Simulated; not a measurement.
# InCu2: one candidate structure, part 2 of 2

Aim: relax InCu2 from this start, cadmium chloride type (R-3m, No. 166), and see where it ends.

DFT PBE, scalar-relativistic, plane waves, PAW.

### Step 4. Relaxing cell and atoms

Contents of input.yaml:

```yaml
crystal:
  lattice:
    - [1.6332828308, 0.942976282, 5.5192389297]
    - [-1.6332828308, 0.942976282, 5.5192389297]
    - [0.0, -1.8859525641, 5.5192389297]
  atoms:
    - { symbol: In, position: [0.0, 0.0, 0.0] }
    - { symbol: Cu, position: [0.7855434727, 0.7855434727, 0.7855434727] }
    - { symbol: Cu, position: [0.2144565273, 0.2144565273, 0.2144565273] }
basis:
  ecutwfc: 420
kpoints:
  mp_grid: { grid: [18, 18, 18] }
hamiltonian:
  xc: pbe
scf:
  occupations: { method: gaussian, width: 0.1 }
output:
  forces: true
  stress: true
  eigenvalues: true
relax:
  adjacent_minimum: "off"
  f_tol: 0.01
  max_steps: 80
  cell: { stress_tol: 0.05 }
```

Launch:

```
dft run input.yaml --threads 1 --pin off --max-ram 2560MiB --backend cpu --events-out ev --progress --plain --runs-dir out
```

Log:

```text
Warning: RAYON_NUM_THREADS=1 ignored (pool sized by the plan → 1); use --threads N
basis.fft_grid_basis auto: the FFT boxes are laid along the combinations [[1, 0, -1], [0, 1, -1], [0, 0, 1]] of the cell's own vectors, 3.267, 3.267 and 5.833 Å long. The dense box has 24×24×40 points. Along the cell's own vectors, as sized, it would have 40×40×40, 2.78 times as many. Of the 12 symmetry operations that the crystal satisfies within crystal.symmetry.tolerance (time reversal apart; of a slab, those that keep its plane) the dense box along the cell's own vectors carries 12, and the one as laid loses 8 of those. basis.fft_grid_basis: typed keeps the cell's own vectors: state it where this run's energies or levels are differenced outside the engine with another run's, or held beside a run that keeps those vectors.
[... 9 set-up lines as earlier in the session ...]
Crystal: 3 atoms, lattice volume = 51.003 Å³
Basis set: ecut = 420 eV, 1027 PW (Γ), FFT grids on a1−a3, a2−a3, a3, exchange–correlation on 48×48×80 points (8 copies of the dense FFT grid, shifted against one another)
Bands: 31, of which v1, the nominal top of the filled ones, is band 26 counted from 1 (25 counted from 0)
[... 1 set-up line as earlier in the session ...]
Space group: R-3m (ITA 166), of the structure as read, at distance tolerance 3.7e-5 Å
k-points: 580 of 5832
[... 8 set-up lines as earlier in the session ...]
SCF iter   1: F=—  HF=-18847.454868 eV  |F-HF|=—  |Δ(HF+E_count)|=         —  Δρ=1.45e-3  dr2=4.89e-4  ethr=1.77e-3  ⟨swp⟩=5.7  Hψ=64423  notcnv=0
preconditioner: auto → Kerker (q_TF=auto, 2.728 Å⁻¹)  [metal: Δε(μ)=0.006 eV  Ē_g=11.456 eV  σ=0.100 eV  W_gap=0.03  n_scr=22 (ndim 8)  ℏωp=30.8 eV  f_vac=0.000  D(μ)=1.01/eV (n_scr^D=2)]
SCF iter   2: F=—  HF=-18847.454990 eV  |F-HF|=—  |Δ(HF+E_count)|=   1.22e-4  Δρ=8.02e-4  dr2=1.74e-4  ethr=9.58e-7  ⟨swp⟩=2.8  Hψ=41147  notcnv=0
SCF iter   3: F=—  HF=-18847.455118 eV  |F-HF|=—  |Δ(HF+E_count)|=   1.28e-4  Δρ=3.84e-4  dr2=5.11e-5  ethr=3.41e-7  ⟨swp⟩=2.0  Hψ=24494  notcnv=0
SCF iter   4: F=—  HF=-18847.455127 eV  |F-HF|=—  |Δ(HF+E_count)|=   8.31e-6  Δρ=8.54e-5  dr2=6.93e-6  ethr=1.00e-7  ⟨swp⟩=2.0  Hψ=24564  notcnv=0
SCF iter   5: F=—  HF=-18847.455126 eV  |F-HF|=—  |Δ(HF+E_count)|=   1.11e-6  Δρ=2.53e-5  dr2=7.11e-7  ethr=1.36e-8  ⟨swp⟩=1.7  Hψ=18608  notcnv=0
SCF iter   6: F=-18847.455126 eV  HF=-18847.455126 eV  |F-HF|=4.19e-8  |Δ(HF+E_count)|=   1.94e-8  Δρ=1.10e-5  dr2=8.96e-8  ethr=1.96e-10  ⟨swp⟩=5.7  Hψ=79642  notcnv=0
SCF 1 converged in 6 iterations: F = -18847.455126 eV  dr2 = 8.96e-8
relax step   1: F+E_penalty+E_count = -18847.45512555 eV  Δ(F+E_penalty+E_count) = +0.000e0 eV  max|allowed force component| = 4.795e-2 eV/Å  Δτ_max = 0.0000 Å  P = -0.175 GPa  Ω = 51.003 Å³  (6 SCF iters, dr2 threshold 1.00e-7 eV, accepted)
Crystal: 3 atoms, lattice volume = 50.527 Å³
Basis set: ecut = 420 eV, 1015 PW (Γ), FFT grids on a1−a3, a2−a3, a3, exchange–correlation on 48×48×80 points (8 copies of the dense FFT grid, shifted against one another)
[... 2 set-up lines as earlier in the session ...]
iter 1 solved again at ethr=5.60e-6 eV; its pass at ethr=3.10e-3 eV (dr2=2.86e-3 eV) is discarded
SCF iter   1: F=—  HF=-18847.468133 eV  |F-HF|=—  |Δ(HF+E_count)|=         —  Δρ=2.76e-3  dr2=2.87e-3  ethr=5.60e-6  ⟨swp⟩=2.2  Hψ=91090  notcnv=0
preconditioner: auto → Kerker (q_TF=auto, 2.733 Å⁻¹)  [metal: Δε(μ)=0.011 eV  Ē_g=11.494 eV  σ=0.100 eV  W_gap=0.06  n_scr=22 (ndim 8)  ℏωp=30.9 eV  f_vac=0.000  D(μ)=1.03/eV (n_scr^D=2)]
SCF iter   2: F=—  HF=-18847.467732 eV  |F-HF|=—  |Δ(HF+E_count)|=   4.01e-4  Δρ=8.64e-4  dr2=3.30e-4  ethr=5.60e-6  ⟨swp⟩=2.0  Hψ=22432  notcnv=0
SCF iter   3: F=—  HF=-18847.467663 eV  |F-HF|=—  |Δ(HF+E_count)|=   6.84e-5  Δρ=5.51e-4  dr2=1.60e-4  ethr=6.46e-7  ⟨swp⟩=2.5  Hψ=24063  notcnv=0
SCF iter   4: F=—  HF=-18847.467644 eV  |F-HF|=—  |Δ(HF+E_count)|=   1.88e-5  Δρ=1.59e-4  dr2=8.58e-6  ethr=3.15e-7  ⟨swp⟩=2.0  Hψ=22667  notcnv=0
SCF iter   5: F=—  HF=-18847.467648 eV  |F-HF|=—  |Δ(HF+E_count)|=   3.21e-6  Δρ=2.81e-5  dr2=4.51e-7  ethr=1.68e-8  ⟨swp⟩=2.0  Hψ=24508  notcnv=0
SCF iter   6: F=-18847.467648 eV  HF=-18847.467648 eV  |F-HF|=2.01e-8  |Δ(HF+E_count)|=   3.08e-7  Δρ=1.09e-5  dr2=9.41e-8  ethr=5.88e-10  ⟨swp⟩=4.4  Hψ=69250  notcnv=0
SCF 2 converged in 6 iterations: F = -18847.467648 eV  dr2 = 9.41e-8
relax step   2: F+E_penalty+E_count = -18847.46764795 eV  Δ(F+E_penalty+E_count) = -1.252e-2 eV  max|allowed force component| = 1.374e-2 eV/Å  Δτ_max = 0.0014 Å  P = +0.133 GPa  Ω = 50.527 Å³  energy of the carried Pulay correction = +2.420e-4 eV  (6 SCF iters, dr2 threshold 3.00e-7 eV, accepted)
Crystal: 3 atoms, lattice volume = 49.703 Å³
Basis set: ecut = 420 eV, 973 PW (Γ), FFT grids on a1−a3, a2−a3, a3, exchange–correlation on 48×48×80 points (8 copies of the dense FFT grid, shifted against one another)
iter 1 solved again at ethr=2.71e-5 eV; its pass at ethr=3.10e-3 eV (dr2=1.38e-2 eV) is discarded
SCF iter   1: F=—  HF=-18847.505811 eV  |F-HF|=—  |Δ(HF+E_count)|=         —  Δρ=5.88e-3  dr2=1.39e-2  ethr=2.71e-5  ⟨swp⟩=2.0  Hψ=102548  notcnv=0
preconditioner: auto → Kerker (q_TF=auto, 2.740 Å⁻¹)  [metal: Δε(μ)=0.007 eV  Ē_g=11.578 eV  σ=0.100 eV  W_gap=0.04  n_scr=22 (ndim 8)  ℏωp=31.2 eV  f_vac=0.000  D(μ)=1.12/eV (n_scr^D=2)]
SCF iter   2: F=—  HF=-18847.503821 eV  |F-HF|=—  |Δ(HF+E_count)|=   1.99e-3  Δρ=2.39e-3  dr2=2.59e-3  ethr=2.71e-5  ⟨swp⟩=2.1  Hψ=22173  notcnv=0
SCF iter   3: F=—  HF=-18847.503383 eV  |F-HF|=—  |Δ(HF+E_count)|=   4.38e-4  Δρ=1.42e-3  dr2=1.18e-3  ethr=5.07e-6  ⟨swp⟩=2.2  Hψ=25399  notcnv=0
SCF iter   4: F=—  HF=-18847.503267 eV  |F-HF|=—  |Δ(HF+E_count)|=   1.16e-4  Δρ=3.73e-4  dr2=6.10e-5  ethr=2.31e-6  ⟨swp⟩=2.1  Hψ=22520  notcnv=0
SCF iter   5: F=—  HF=-18847.503268 eV  |F-HF|=—  |Δ(HF+E_count)|=   6.04e-7  Δρ=6.26e-5  dr2=1.89e-6  ethr=1.20e-7  ⟨swp⟩=2.2  Hψ=28549  notcnv=0
SCF iter   6: F=—  HF=-18847.503269 eV  |F-HF|=—  |Δ(HF+E_count)|=   1.68e-6  Δρ=3.01e-5  dr2=7.49e-7  ethr=5.88e-10  ⟨swp⟩=7.0  Hψ=96080  notcnv=0
SCF iter   7: F=-18847.503269 eV  HF=-18847.503269 eV  |F-HF|=3.73e-8  |Δ(HF+E_count)|=   9.03e-8  Δρ=8.06e-6  dr2=3.46e-8  ethr=5.88e-10  ⟨swp⟩=5.1  Hψ=72613  notcnv=0
SCF 3 converged in 7 iterations: F = -18847.503269 eV  dr2 = 3.46e-8
relax step   3: F+E_penalty+E_count = -18847.50326934 eV  Δ(F+E_penalty+E_count) = -3.562e-2 eV  max|allowed force component| = 6.571e-2 eV/Å  Δτ_max = 0.0051 Å  P = +0.172 GPa  Ω = 49.703 Å³  energy of the carried Pulay correction = +6.660e-4 eV  (7 SCF iters, dr2 threshold 3.00e-7 eV, accepted)
[... from here on, the SCF cycles and remarks between the steps are left out ...]
relax step   4: F+E_penalty+E_count = -18847.52278115 eV  Δ(F+E_penalty+E_count) = -1.951e-2 eV  max|allowed force component| = 2.292e-1 eV/Å  Δτ_max = 0.0351 Å  P = +0.583 GPa  Ω = 48.495 Å³  energy of the carried Pulay correction = +1.301e-3 eV  (7 SCF iters, dr2 threshold 3.00e-7 eV, accepted)
relax step   5: F+E_penalty+E_count = -18847.49243636 eV  Δ(F+E_penalty+E_count) = +3.034e-2 eV  max|allowed force component| = 3.278e-1 eV/Å  Δτ_max = 0.0578 Å  P = -0.756 GPa  Ω = 49.089 Å³  energy of the carried Pulay correction = +9.868e-4 eV  (7 SCF iters, dr2 threshold 3.00e-7 eV, rejected (line search))
relax step   6: F+E_penalty+E_count = -18847.52923001 eV  Δ(F+E_penalty+E_count) = -6.449e-3 eV  max|allowed force component| = 1.735e-3 eV/Å  Δτ_max = 0.0235 Å  P = +0.035 GPa  Ω = 48.878 Å³  energy of the carried Pulay correction = +1.098e-3 eV  (11 SCF iters, accepted)
relax step   7: F+E_penalty+E_count = -18847.52926308 eV  Δ(F+E_penalty+E_count) = -3.306e-5 eV  max|allowed force component| = 2.274e-3 eV/Å  Δτ_max = 0.0004 Å  P = -0.018 GPa  Ω = 48.867 Å³  energy of the carried Pulay correction = +1.104e-3 eV  (6 SCF iters, dr2 threshold 6.01e-8 eV, accepted)
relax step   8: F+E_penalty+E_count = -18847.52928026 eV  Δ(F+E_penalty+E_count) = -1.719e-5 eV  max|allowed force component| = 1.563e-4 eV/Å  Δτ_max = 0.0002 Å  P = -0.000 GPa  Ω = 48.872 Å³  energy of the carried Pulay correction = +1.101e-3 eV  (6 SCF iters, dr2 threshold 2.33e-8 eV, accepted)
relax step   9: F+E_penalty+E_count = -18847.53107979 eV  Δ(F+E_penalty+E_count) = -1.800e-3 eV  max|allowed force component| = 3.506e-4 eV/Å  Δτ_max = 0.0000 Å  P = +0.157 GPa  Ω = 48.872 Å³  stress off target by 4.69e-1 GPa  SCF on the basis re-selected at this cell (its energy is not comparable with the rows above)  (8 SCF iters)
relax step  10: F+E_penalty+E_count = -18847.53141841 eV  Δ(F+E_penalty+E_count) = -3.386e-4 eV  max|allowed force component| = 2.567e-3 eV/Å  Δτ_max = 0.0000 Å  P = -0.001 GPa  Ω = 48.920 Å³  energy of the carried Pulay correction = -3.311e-5 eV  (6 SCF iters, dr2 threshold 3.00e-7 eV, accepted)
relax step  11: F+E_penalty+E_count = -18847.53144123 eV  Δ(F+E_penalty+E_count) = -2.282e-5 eV  max|allowed force component| = 1.535e-3 eV/Å  Δτ_max = 0.0004 Å  P = +0.026 GPa  Ω = 48.896 Å³  energy of the carried Pulay correction = -2.260e-5 eV  (6 SCF iters, dr2 threshold 7.99e-9 eV, accepted)
iter 1 solved again at ethr=4.57e-9 eV; its pass at ethr=3.10e-3 eV (dr2=2.33e-6 eV) is discarded
SCF iter   1: F=—  HF=-18847.531440 eV  |F-HF|=—  |Δ(HF+E_count)|=         —  Δρ=9.45e-5  dr2=9.65e-8  ethr=4.57e-9  ⟨swp⟩=4.0  Hψ=122864  notcnv=0
preconditioner: auto → Kerker (q_TF=auto, 2.748 Å⁻¹)  [metal: Δε(μ)=0.004 eV  Ē_g=11.731 eV  σ=0.100 eV  W_gap=0.02  n_scr=16 (ndim 8)  ℏωp=31.4 eV  f_vac=0.000  D(μ)=0.84/eV (n_scr^D=2)]
SCF iter   2: F=—  HF=-18847.531459 eV  |F-HF|=—  |Δ(HF+E_count)|=   1.94e-5  Δρ=4.81e-5  dr2=2.54e-8  ethr=1.89e-10  ⟨swp⟩=1.2  Hψ=18113  notcnv=0
SCF iter   3: F=—  HF=-18847.531464 eV  |F-HF|=—  |Δ(HF+E_count)|=   4.40e-6  Δρ=5.92e-7  dr2=9.53e-11  ethr=4.98e-11  ⟨swp⟩=1.1  Hψ=18013  notcnv=0
SCF iter   4: F=—  HF=-18847.531464 eV  |F-HF|=—  |Δ(HF+E_count)|=  6.55e-11  Δρ=3.18e-7  dr2=3.95e-11  ethr=1.00e-12  ⟨swp⟩=2.4  Hψ=24852  notcnv=0
iter 5 did not close the SCF: its close was put off for the readings that it lacked (scf_convergence_deferred on its scf_iter line)
SCF iter   5: F=-18847.531464 eV  HF=-18847.531464 eV  |F-HF|=0.00e0  |Δ(HF+E_count)|=  3.64e-12  Δρ=8.26e-8  dr2=5.28e-12  ethr=1.00e-12  ⟨swp⟩=1.0  Hψ=17980  notcnv=0
iter 6 did not close the SCF: its close was put off for the readings that it lacked (scf_convergence_deferred on its scf_iter line)
SCF iter   6: F=-18847.531464 eV  HF=-18847.531464 eV  |F-HF|=7.28e-12  |Δ(HF+E_count)|=    0.00e0  Δρ=3.22e-8  dr2=6.83e-13  ethr=1.00e-12  ⟨swp⟩=1.0  Hψ=17980  notcnv=0
iter 7 did not close the SCF: its close was put off for the readings that it lacked (scf_convergence_deferred on its scf_iter line)
SCF iter   7: F=-18847.531464 eV  HF=-18847.531464 eV  |F-HF|=0.00e0  |Δ(HF+E_count)|=  7.28e-12  Δρ=5.62e-9  dr2=2.02e-14  ethr=1.00e-12  ⟨swp⟩=1.0  Hψ=17980  notcnv=0
iter 8 did not close the SCF: its close was put off for the readings that it lacked (scf_convergence_deferred on its scf_iter line)
SCF iter   8: F=-18847.531464 eV  HF=-18847.531464 eV  |F-HF|=0.00e0  |Δ(HF+E_count)|=  7.28e-12  Δρ=1.67e-9  dr2=1.49e-15  ethr=1.00e-12  ⟨swp⟩=1.0  Hψ=17980  notcnv=0
SCF iter   9: F=-18847.531464 eV  HF=-18847.531464 eV  |F-HF|=0.00e0  |Δ(HF+E_count)|=    0.00e0  Δρ=3.58e-10  dr2=1.06e-16  ethr=1.00e-12  ⟨swp⟩=2.2  Hψ=48910  notcnv=0
SCF 12 converged in 9 iterations: F = -18847.531464 eV  dr2 = 1.06e-16
relax step  12: F+E_penalty+E_count = -18847.53146361 eV  Δ(F+E_penalty+E_count) = -2.238e-5 eV  max|allowed force component| = 1.529e-3 eV/Å  Δτ_max = 0.0000 Å  P = +0.025 GPa  Ω = 48.896 Å³  stress off target by 2.81e-2 GPa  SCF on the basis re-selected at this cell (its energy is not comparable with the rows above)  (9 SCF iters)
basis re-selected at this cell: Δ(F+E_penalty+E_count) = -2.238e-5 eV, ΔP = -0.001 GPa vs the last step (what re-selecting the basis moved, of the pressure what is left beyond the Pulay correction that the steps carried, after the strain that the cell walked since its last selection, with what the two solves' SCF thresholds leave and, on support functions, any second-order correction that the steps lacked; it is no measure of the basis error at this ecutwfc). This SCF's stress stands 2.81e-2 GPa from its target on what of the cell is left free (relax.cell.stress_tol is 5.00e-2 GPa) and its largest allowed force component is 1.53e-3 eV/Å (relax.f_tol is 1.00e-2 eV/Å): within both
SCF converged after 9 iterations
Free energy (F): -18847.531464 eV
Harris-Foulkes:  -18847.531464 eV  (|F-HF|=0.00e0)
Internal energy: -18847.527248 eV  (E = F + TS)
E sigma→0 (E₀):  -18847.529356 eV
Entropy (-TS):   -0.004216 eV (-1.405 meV/atom)
Fermi energy:    13.558233 eV
--- Per-component energies (eV) ---
  E_band       = -815.773592
  E_kinetic    = 842.524547
  E_local      = -10697.269805  (includes V_loc(G=0)·N_el)
  E_nonlocal   = 1153.649795
  E_hartree    = 4716.661677
  E_xc         = -393.180993
  E_vxc        = -328.748730  (∫ρ·V_xc dr)
  E_paw        = -7487.081597  (= ΣΔE_a)
  E_vpaw       = -1219.253358  (= ΣTr[D̂ρ^β])
  E_aug_tail   = 0.000606  (compensation charges beyond the density's cutoff)
  E_ewald      = -6982.831476
  E_smearing   = -0.004216  (= −TS)
  E_closure    = 0.000000  (closes the sum)
  Σ components = -18847.531464   (vs F -18847.531464, Δ=0.00e0)
--- Forces (eV/Å), atoms counted from 1 ---
  atom   1  In    -0.00000000     0.00000000    -0.00000000
  atom   2  Cu     0.00000000     0.00000000    -0.00152853
  atom   3  Cu    -0.00000000    -0.00000000     0.00152853
  max |Σ_I F_I| component: 9.25e-18 eV/Å
--- Stress (GPa, compression-positive) ---
        0.028120      -0.000000       0.000000
       -0.000000       0.028120       0.000000
        0.000000       0.000000       0.018452
  P = ⅓ Tr σ = 0.0249 GPa (0.249 kbar)
--- Band table (eV; the first three rows and the last of 580) ---
  k-point 0: bands = ["-98.8149", "-98.8064", "-56.2896", "-56.2413", "-56.1565", "-56.1565", "-56.1389", "-56.1389", "-1.4412", "-1.3489", "-1.3489", "-0.9057", "-0.9057", "3.4755", "8.3724", "8.4141", "10.3879", "10.6555", "10.6555", "10.7673", "10.7673", "11.4214", "11.4223", "11.4223", "11.6999", "11.6999", "21.2455", "22.3774", "26.1802", "26.2140", "26.2140"]
  k-point 1: bands = ["-98.8149", "-98.8064", "-56.2893", "-56.2417", "-56.1567", "-56.1566", "-56.1393", "-56.1389", "-1.4276", "-1.3538", "-1.3310", "-0.9206", "-0.9086", "3.5458", "8.3298", "8.5757", "10.3668", "10.6584", "10.6976", "10.7595", "10.7855", "11.3632", "11.4235", "11.4237", "11.7032", "11.7583", "21.2437", "22.4973", "24.9340", "25.6458", "26.0696"]
  k-point 2: bands = ["-98.8147", "-98.8065", "-56.2885", "-56.2429", "-56.1572", "-56.1569", "-56.1402", "-56.1389", "-1.4143", "-1.3431", "-1.2794", "-0.9629", "-0.9167", "3.7583", "8.3945", "8.8542", "10.3221", "10.6658", "10.7385", "10.8025", "10.8378", "11.2558", "11.4304", "11.4351", "11.7114", "11.8720", "21.2681", "22.8194", "22.9372", "24.6812", "25.3047"]
  k-point 579: bands = ["-98.8150", "-98.8064", "-56.2896", "-56.2414", "-56.1565", "-56.1565", "-56.1389", "-56.1389", "-1.4399", "-1.3488", "-1.3488", "-0.9059", "-0.9059", "3.8123", "6.2034", "9.8144", "10.6488", "10.6488", "10.7967", "10.7967", "10.9989", "11.3855", "11.3855", "11.7141", "11.7141", "12.9887", "16.1490", "25.7823", "25.7823", "26.2083", "28.3471"]
--- Relaxed structure (10 steps of the walk, 9 accepted, 2 SCFs on fresh bases) ---
  F+E_penalty+E_count = -18847.53146361 eV   max|allowed force component| = 1.529e-3 eV/Å   (the final SCF, on the basis selected at the relaxed cell)
  cell:  # Å, volume = 48.8958 Å³
    - [1.5085445395075547, 0.8709585959504968, 6.202465182307642]
    - [-1.5085445395075547, 0.8709585959504968, 6.202465182307642]
    - [-1.2744559010080693e-32, -1.7419171919571836, 6.202465182299752]
  atoms:
    - { symbol: In, position: [-1.5169573588754205e-19, -1.516957358875421e-19, -1.5169573588477324e-19] }
    - { symbol: Cu, position: [0.7846355836991215, 0.7846355836991215, 0.7846355836991215] }
    - { symbol: Cu, position: [0.21536441630087869, 0.21536441630087869, 0.21536441630087866] }
```

Wall time 4.7 min (1 thread of Intel Xeon 6975P-C (Granite Rapids), shared host); peak memory 0.94 GiB.

Step by step:

```csv
step,E - E(step 1) (eV/cell),largest force component (eV/Å),pressure (GPa),volume (Å³)
1,0.0000,0.0479,-0.18,51.00
2,-0.0125,0.0137,0.13,50.53
3,-0.0481,0.0657,0.17,49.70
4,-0.0677,0.2292,0.58,48.50
5,-0.0373,0.3278,-0.76,49.09
6,-0.0741,0.0017,0.04,48.88
7,-0.0741,0.0023,-0.02,48.87
8,-0.0742,0.0002,0.00,48.87
9,-0.0760,0.0004,0.16,48.87
10,-0.0763,0.0026,0.00,48.92
11,-0.0763,0.0015,0.03,48.90
12,-0.0763,0.0015,0.02,48.90
```

Step 1 is the start. Steps 9, 12 each repeat the geometry before them on a plane-wave basis chosen anew, so the energy can jump there without any move. Step 5 was tried and not accepted.

Lengths and angles in the start's conventional setting:

|  | before | after | change |
| --- | --- | --- | --- |
| a (Å) | 3.267 | 3.017 | -7.6 % |
| b (Å) | 3.267 | 3.017 | -7.6 % |
| c (Å) | 16.558 | 18.607 | +12.4 % |
| volume (Å³/atom) | 17.00 | 16.30 | -4.1 % |
| shortest distance (Å) | 2.462 | 2.514 | +2.1 % |
| space group (0.01 Å) | R-3m | R-3m | same |

Forces and stress were held to the start's 12 operations: a distortion of lower symmetry was not tested.

### Step 5. Changing settings: mp_grid.grid [12, 12, 12], pseudopotentials.kind nc, pseudopotentials.accuracy standard

Contents of input.yaml:

```yaml
crystal:
  lattice:
    - [1.5085445395, 0.870958596, 6.2024651823]
    - [-1.5085445395, 0.870958596, 6.2024651823]
    - [0.0, -1.741917192, 6.2024651823]
  atoms:
    - { symbol: In, position: [0.0, 0.0, 0.0] }
    - { symbol: Cu, position: [0.7846355837, 0.7846355837, 0.7846355837] }
    - { symbol: Cu, position: [0.2153644163, 0.2153644163, 0.2153644163] }
basis:
  ecutwfc: 420
kpoints:
  mp_grid: { grid: [12, 12, 12] }
hamiltonian:
  xc: pbe
  pseudopotentials: { kind: nc, accuracy: standard }
scf:
  occupations: { method: gaussian, width: 0.1 }
output:
  forces: true
  eigenvalues: true
  stress: true
```

Launch:

```
dft run input.yaml --threads 1 --pin off --max-ram 2560MiB --backend cpu --events-out ev --progress --plain --runs-dir out
```

Log, cut to the lines that bear on the results:

```text
Warning: basis.ecutwfc = 420 eV is below the records' recommended 1251.723767 eV, and the density's cutoff is lower with it unless basis.ecutrho_ratio is high enough to keep the records' density cutoff: compare with a run at a higher cutoff
Warning: RAYON_NUM_THREADS=1 ignored (pool sized by the plan → 1); use --threads N
[...]
Pseudopotentials: kind: nc
Pseudopotential: In, nc, valence charge 13, recommended cutoff 952.398519 eV (normal), In.nc.paw (PseudoDojo's, or run here from an input of PseudoDojo's; its table is named by hamiltonian.pseudopotentials.accuracy)
Pseudopotential: Cu, nc, valence charge 19, recommended cutoff 1251.723767 eV (normal), Cu.nc.paw (PseudoDojo's, or run here from an input of PseudoDojo's; its table is named by hamiltonian.pseudopotentials.accuracy)
[... 1 set-up line as earlier in the session ...]
[...]
Crystal: 3 atoms, lattice volume = 48.896 Å³
Basis set: ecut = 420 eV, 927 PW (Γ), FFT grids on a1−a3, a2−a3, a3, exchange–correlation on 48×48×90 points (8 copies of the dense FFT grid, shifted against one another)
[...]
[... 2 set-up lines as earlier in the session ...]
k-points: 189 of 1728
[...]
SCF iter   1: F=—  HF=-11892.713905 eV  |F-HF|=—  |Δ(HF+E_count)|=         —  Δρ=1.28e0  dr2=6.07e2  ethr=3.10e-3  ⟨swp⟩=6.2  Hψ=28965  notcnv=0
[...]
SCF iter  10: F=-11753.725892 eV  HF=-11753.725892 eV  |F-HF|=1.09e-9  |Δ(HF+E_count)|=   2.84e-8  Δρ=5.83e-6  dr2=1.15e-8  ethr=1.96e-10  ⟨swp⟩=16.6  Hψ=37884  notcnv=0
[...]
SCF converged after 10 iterations
Free energy (F): -11753.725892 eV
[...]
E sigma→0 (E₀):  -11753.723630 eV
Entropy (-TS):   -0.004525 eV (-1.508 meV/atom)
Fermi energy:    14.267365 eV
[...]
--- Forces (eV/Å), atoms counted from 1 ---
  atom   1  In     0.00000000     0.00000000     0.00000000
  atom   2  Cu     0.00000000     0.00000000     3.61169339
  atom   3  Cu     0.00000000    -0.00000000    -3.61169339
[...]
--- Stress (GPa, compression-positive) ---
      -33.256935       0.000000       0.000000
        0.000000     -33.256935       0.000000
       -0.000000       0.000000     -26.008698
  P = ⅓ Tr σ = -30.8409 GPa (-308.409 kbar)
--- Band table (eV; the first three rows and the last of 189) ---
[...]
```

Run time: 7.5 s. Hardware: 1 thread of Intel Xeon 6975P-C (Granite Rapids), shared host; peak memory 0.41 GiB.

| run | ending | energy change | pressure (GPa) | gap (eV) | force (eV/Å) | cycles | time |
| --- | --- | --- | --- | --- | --- | --- | --- |
| step 4 | converged | - | 0.0 | 0.00 | 0.00 | - | 4.7 min |
| variant | converged | not comparable | -30.8 | 0.00 | 3.61 | 10 | 7.5 s |

A change of potentials puts the total energy on another scale; the pressure goes from 0.0 to -30.8 GPa and the largest force goes from 0.00 to 3.61 eV/Å. The k-point mesh changed too. The cutoff is far under what these potentials recommend, so these values carry a basis error that can be large.

### Step 6. Results

The summary covers parts 1 to 2. Changes of volume or cell count from the first structure of part 1.

Formation energies count from the elements, computed with the same settings in runs not shown here.

| quantity | value |
| --- | --- |
| cell (conventional) | a = 3.017 Å, b = 3.017 Å, c = 18.607 Å, α = 90.00°, β = 90.00°, γ = 120.00° |
| space group | R-3m (No. 166) |
| volume | 16.30 Å³/atom |
| gap on the mesh | none (metal) |
| formation energy from the elements | +0.222 eV/atom |

In words: The space group stayed R-3m, and from the first guess the volume went from 14.18 to 16.30 Å³/atom. The formation energy of +0.22 eV/atom is positive, so the elements lie lower than this structure; another structure of the compound can lie lower.
